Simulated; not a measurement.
# C4H10S (isobutyl mercaptan) at PBE/6-31G(d) (spherical functions)

Aim: the electronic atomisation energy of C4H10S (isobutyl mercaptan) at PBE/6-31G* (spherical functions), from 4 runs. 

Program for the calculation: unnamed code.

59 further runs of the same task are left out: 59 set aside as unsound or not needed.

## 1. The structure to begin with

The species is C4H10S (15 atoms), meant as a singlet with charge 0. As SMILES, `CC(C)CS`. Geometry: relaxed at PBE0-D4/def2-TZVP. This is one conformer, not always the lowest.

Bond lengths: C1–C2 1.522 Å, C2–C3 1.522 Å, C2–C4 1.524 Å, C4–S5 1.818 Å, C1–H6 1.092 Å, C1–H7 1.095 Å, C1–H8 1.092 Å, C2–H9 1.097 Å, C3–H10 1.093 Å, C3–H11 1.095 Å, C3–H12 1.092 Å, C4–H13 1.091 Å, C4–H14 1.094 Å, S5–H15 1.341 Å. Some angles: C1–C2–C3 110.9°, C1–C2–C4 112.1°, C3–C2–C4 109.4°, C2–C4–S5 110.7°, C1–C2–H9 108.5°, C3–C2–H9 108.3°, C4–C2–H9 107.6°, C2–C1–H6 112.0°, C2–C1–H7 110.5°, C2–C1–H8 110.7°.

## 2. The energy at PBE/6-31G(d) (spherical functions)

Input file job.yaml:

```yaml
crystal:
  periodic: [false, false, false]
  atoms:
    - {symbol: C, position_ang: [-1.056000, -0.674500, 0.878000]}
    - {symbol: C, position_ang: [0.232300, -0.022700, 0.397700]}
    - {symbol: C, position_ang: [1.263900, -1.075300, 0.015900]}
    - {symbol: C, position_ang: [-0.002200, 0.908500, -0.785200]}
    - {symbol: S, position_ang: [-1.078400, 2.294700, -0.308900]}
    - {symbol: H, position_ang: [-1.799000, 0.064600, 1.183900]}
    - {symbol: H, position_ang: [-1.499300, -1.281100, 0.081800]}
    - {symbol: H, position_ang: [-0.862800, -1.330600, 1.729900]}
    - {symbol: H, position_ang: [0.643000, 0.580300, 1.217100]}
    - {symbol: H, position_ang: [2.207500, -0.619700, -0.294600]}
    - {symbol: H, position_ang: [0.900500, -1.693400, -0.811100]}
    - {symbol: H, position_ang: [1.472000, -1.739200, 0.858200]}
    - {symbol: H, position_ang: [0.951100, 1.311200, -1.132100]}
    - {symbol: H, position_ang: [-0.465300, 0.354500, -1.606500]}
    - {symbol: H, position_ang: [-0.981000, 2.972600, -1.462400]}
basis:
  gaussian:
    orbitals: 6-31G_st_-spherical.json
hamiltonian:
  xc: pbe
accuracy: high
total_charge: 0
output: {orbitals: {seedname: orbitals}}
```

The basis set 6-31G* is read from a file made from the Basis Set Exchange's data (not shown).

Launch:

```sh
$ dft run job.yaml --threads 1 --pin off --max-ram 3480MiB --events-out events.jsonl --progress --plain --runs-dir runs
```

The log of the run:

```text
Warning: RAYON_NUM_THREADS=1 ignored (pool sized by the plan → 1); use --threads N
Functional definition: PBE
  name "PBE"
  parameter kappa = 0.804
  parameter beta = 0.06672455060314922
  exchange = pbe_x(kappa = kappa, mu = beta*pi^2/3)
  correlation = pbe_c(beta = beta)
2403 factors; integrals over basis functions are off by at most 4.1e-9 eV
mean field evaluation 1: about -15124.1989 eV, gradient 6.5e1 eV
mean field evaluation 2: about -15108.6685 eV, gradient 9.8e1 eV
mean field evaluation 4: about -15135.0300 eV, gradient 5.0e0 eV
mean field evaluation 8: about -15135.0771 eV, gradient 1.0e-1 eV
mean field evaluation 16: about -15135.0772 eV, gradient 1.4e-5 eV
mean field -15135.07716514 eV, -556.2038268950 hartree, gradient 8.9e-8 eV, S^2 0.000000; 0 other end points of the search recorded, 0 dependent functions left out
reference -15135.07716797 eV, -556.2038269992 hartree; 25, 25 occupied and 69, 69 virtual orbitals, 2403 factors
Total energy: -15135.07716797 eV, -556.2038269992 hartree
```

Run time: 11 s. Hardware: 1 thread of Arm Neoverse V1, shared host; peak memory 0.28 GiB.

## 3. The C atom, same level

Input file run.yaml:

```yaml
crystal:
  periodic: [false, false, false]
  atoms:
    - {symbol: C, position_ang: [0.000000, 0.000000, 0.000000]}
basis:
  gaussian:
    orbitals: 6-31G_st_-spherical.json
total_charge: 0
magnetization:
  spin_polarized: true
  initial_magnetization: 2
hamiltonian:
  xc: pbe
accuracy: high
```

The basis set 6-31G* is read from a file made from the Basis Set Exchange's data (not shown).

Run the same way, it converges to -37.78132 Eh (log not shown).

## 4. The H atom

Input file run.yaml:

```yaml
crystal:
  periodic: [false, false, false]
  atoms:
    - {symbol: H, position_ang: [0.000000, 0.000000, 0.000000]}
basis:
  gaussian:
    orbitals: "6-31G*"
magnetization:
  spin_polarized: true
  initial_magnetization: 1
hamiltonian:
  xc: {name: PBE}
accuracy: high
```

Run the same way, it converges to -0.49743 Eh (log not shown).

## 5. The S atom

Input file molecule.yaml:

```yaml
basis:
  gaussian:
    orbitals: 6-31G_st_-spherical.json
crystal:
  periodic: [false, false, false]
  atoms:
    - {symbol: S, position_ang: [0.000000, 0.000000, 0.000000]}
magnetization:
  spin_polarized: true
  initial_magnetization: 2
hamiltonian:
  xc: {name: PBE}
accuracy: high
```

The basis set 6-31G* is read from a file made from the Basis Set Exchange's data (not shown).

Run the same way, it converges to -397.90709 Eh (log not shown).

## 6. Results

At PBE/6-31G* (spherical functions):

| quantity | value |
| --- | --- |
| molecule: total energy | -556.20383 Eh |
| molecule: HOMO energy | -5.26 eV |
| molecule: LUMO energy | 0.11 eV |
| molecule: HOMO–LUMO gap | 5.37 eV |
| C atom: total energy | -37.78132 Eh |
| C atom: ⟨S²⟩ | 2.001 |
| H atom: total energy | -0.49743 Eh |
| H atom: ⟨S²⟩ | 0.750 |
| S atom: total energy | -397.90709 Eh |
| S atom: ⟨S²⟩ | 2.002 |
| electronic atomisation energy | 59.787 eV |

What this shows: Taking the molecule apart into free atoms costs 59.79 eV (1379 kcal/mol), before zero-point energy and without spin-orbit coupling.
